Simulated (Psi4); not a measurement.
**InCNClF (SMILES N#[C][In]([F])[Cl]): PBE/def2-SVP (core potential)**

Aim: the energy change on altering one bond length of InCNClF at PBE/def2-SVP (core potential), from 2 runs. 

The results are computed with Psi4 1.11.

## Step 1: The molecule

InCNClF: 5 atoms, total charge 0, spin state singlet. SMILES: `N#[C][In]([F])[Cl]`. Geometry: relaxed at PBE0-D4/def2-TZVP.

Bond lengths: N1–C2 1.152 Å, C2–In3 2.082 Å, In3–F4 1.924 Å, In3–Cl5 2.280 Å. Angles: N1–C2–In3 178.9°, C2–In3–F4 118.2°, C2–In3–Cl5 125.8°, F4–In3–Cl5 115.9°.

## Step 2: The energy at PBE/def2-SVP (core potential)

Input file calc.dat:

```
memory 2200 MB

molecule geom {
  0 1
  N     -1.392600     1.451400     1.648800
  C     -0.781900     0.784400     0.934900
  In     0.330400    -0.389600    -0.376400
  F      0.434400    -2.280900    -0.039700
  Cl     1.459700     0.361000    -2.209100
  units angstrom
  symmetry c1
}

set {
  puream               true
  e_convergence        1e-09
  d_convergence        1e-08
  scf_type             pk
  dft_radial_points    99
  dft_spherical_points 590
}

e_tot, wfn = energy("pbe/def2-SVP", return_wfn=True)
oeprop(wfn, "LOWDIN_CHARGES", "QUADRUPOLE", "DIPOLE", title="PBE")
```

Command:

```
psi4 calc.dat calc.out -n 1
```

calc.out:

```text
[...]
    !!!  WARNING: ECP capability is in beta. Please check occupations closely.  !!!
[...]
  Running in c1 symmetry.
[...]
  Nuclear repulsion =  275.341192797407359
[...]
  Multiplicity = 1
[...]
  Nalpha       = 30
  Nbeta        = 30
[...]
    Number of basis functions: 86
[...]
   @RKS iter   1:  -842.14198690583078   -1.07320e+00   8.31504e-03 ADIIS/DIIS
[...]
   @RKS iter  13:  -842.39441011628230   -1.13687e-13   2.31574e-09 DIIS
[...]
    Orbital Energies [Eh]
    ---------------------
    Doubly Occupied:
       1A   -100.661521     2A    -24.235833     3A    -14.021708
       4A     -9.948278     5A     -9.196478     6A     -7.025386
       7A     -7.017896     8A     -7.016893     9A     -4.555835
      10A     -3.003664    11A     -2.995308    12A     -2.993336
      13A     -1.016736    14A     -0.838706    15A     -0.797895
      16A     -0.770247    17A     -0.765724    18A     -0.763755
      19A     -0.755805    20A     -0.724846    21A     -0.482081
      22A     -0.392818    23A     -0.360882    24A     -0.340909
      25A     -0.331850    26A     -0.330292    27A     -0.329820
      28A     -0.314911    29A     -0.308737    30A     -0.301626
[...]
  @RKS Final Energy:  -842.39441011628230
   => Energetics <=
    Nuclear Repulsion Energy =            275.3411927974073592
    One-Electron Energy =               -1782.6439651712767045
    Two-Electron Energy =                 732.2602689373886733
    DFT Exchange-Correlation Energy =     -67.3519066798016155
    Empirical Dispersion Energy =           0.0000000000000000
    VV10 Nonlocal Energy =                  0.0000000000000000
    Total Energy =                       -842.3944101162823017
[...]
 Multipole Moments:
 ------------------------------------------------------------------------------------
     Multipole            Electronic (a.u.)      Nuclear  (a.u.)        Total (a.u.)
 ------------------------------------------------------------------------------------
 L = 1.  Multiply by 2.5417464519 to convert [e a0] to [Debye]
 Dipole X            :         -0.0059395            0.3220593            0.3161198
 Dipole Y            :        -12.0517825           12.0493539           -0.0024286
 Dipole Z            :          3.1239255           -3.5816097           -0.4576842
 Magnitude           :                                                    0.5562486
 L = 2.  Multiply by 1.3450342976 to convert [e a0^2] to [Debye ang]
 Quadrupole XX       :       -216.8319467          178.3746138          -38.4573330
 Quadrupole XY       :         66.2784680          -63.3750899            2.9033781
[...]
```

Run time: 11 s. Hardware: 1 thread of AMD EPYC 7R43 (Zen 3), shared host; peak memory 0.79 GiB.

## Step 3: The distorted shape at the same level

Input file cclfinn.xyz:

```xyz
5
CClFInN
N     -1.575799     1.651488     1.862957
C     -0.781900     0.784400     0.934900
In     0.330400    -0.389600    -0.376400
F      0.434400    -2.280900    -0.039700
Cl     1.459700     0.361000    -2.209100
```

Input file cclfinn.py:

```python
import psi4

psi4.set_memory(2200000000)
psi4.set_num_threads(1)
psi4.core.set_output_file('output.dat', False)

with open('cclfinn.xyz') as f:
    atoms = ''.join(f.readlines()[2:])
geom = psi4.geometry('0 1\n' + atoms + 'symmetry c1')

psi4.set_options({
    'puream': True,
    'e_convergence': 1e-09,
    'd_convergence': 1e-08,
    'scf_type': 'pk',
    'dft_radial_points': 99,
    'dft_spherical_points': 590,
})

result, w = psi4.energy('pbe/def2-SVP', molecule=geom, return_wfn=True)
print('E =', round(result, 9))
```

Command:

```
python cclfinn.py
```

output.dat:

```text
[...]
    !!!  WARNING: ECP capability is in beta. Please check occupations closely.  !!!
[...]
  Running in c1 symmetry.
[...]
  Nuclear repulsion =  267.285799018435910
[...]
  Multiplicity = 1
[...]
  Nalpha       = 30
  Nbeta        = 30
[...]
    Number of basis functions: 86
[...]
   @RKS iter   1:  -842.05544525311871   -1.31191e+00   8.31445e-03 DIIS/ADIIS
[...]
   @RKS iter  13:  -842.28115335243024   -5.68434e-12   4.58947e-09 DIIS
[...]
    Orbital Energies [Eh]
    ---------------------
    Doubly Occupied:
       1A   -100.662006     2A    -24.236525     3A    -14.087639
       4A    -10.012311     5A     -9.196962     6A     -7.025947
       7A     -7.018329     8A     -7.017360     9A     -4.556037
      10A     -3.003429    11A     -2.995822    12A     -2.993684
      13A     -1.017185    14A     -0.798265    15A     -0.774918
      16A     -0.765833    17A     -0.763666    18A     -0.756131
      19A     -0.733952    20A     -0.725134    21A     -0.508124
      22A     -0.407753    23A     -0.359515    24A     -0.340661
      25A     -0.334772    26A     -0.316378    27A     -0.309604
      28A     -0.301984    29A     -0.287598    30A     -0.284516
[...]
  @RKS Final Energy:  -842.28115335243024
   => Energetics <=
    Nuclear Repulsion Energy =            267.2857990184359096
    One-Electron Energy =               -1766.4921570699696076
    Two-Electron Energy =                 724.0250454176482435
    DFT Exchange-Correlation Energy =     -67.0998407185448400
    Empirical Dispersion Energy =           0.0000000000000000
    VV10 Nonlocal Energy =                  0.0000000000000000
    Total Energy =                       -842.2811533524302376
[...]
 Multipole Moments:
 ------------------------------------------------------------------------------------
     Multipole            Electronic (a.u.)      Nuclear  (a.u.)        Total (a.u.)
 ------------------------------------------------------------------------------------
 L = 1.  Multiply by 2.5417464519 to convert [e a0] to [Debye]
 Dipole X            :          0.8991034           -0.6087164            0.2903870
 Dipole Y            :        -13.0391610           13.0659372            0.0267762
 Dipole Z            :          2.0656551           -2.4935463           -0.4278912
 Magnitude           :                                                    0.5178150
[...]
```

Standard output:

```text
E = -842.281153352
```

Wall time 14 s (1 thread of AMD EPYC 7R43 (Zen 3), shared host); peak memory 0.77 GiB.

## Step 4: What came out

At PBE/def2-SVP (core potential):

| quantity | value |
| --- | --- |
| first shape: total energy | -842.39441 Eh |
| first shape: dipole moment | 1.41 D |
| first shape: HOMO energy | -8.21 eV |
| first shape: LUMO energy | -3.43 eV |
| first shape: HOMO–LUMO gap | 4.78 eV |
| distorted shape: total energy | -842.28115 Eh |
| distorted shape: dipole moment | 1.32 D |
| distorted shape: HOMO energy | -7.74 eV |
| distorted shape: LUMO energy | -4.15 eV |
| distorted shape: HOMO–LUMO gap | 3.59 eV |
| energy change with the N1–C2 bond stretched from 1.152 to 1.498 Å | 3.082 eV |

In words: With the N1–C2 bond stretched from 1.152 to 1.498 Å the energy rises by 3.08 eV (297 kJ/mol). The first shape isn't relaxed at this level, so the change isn't measured from a minimum.
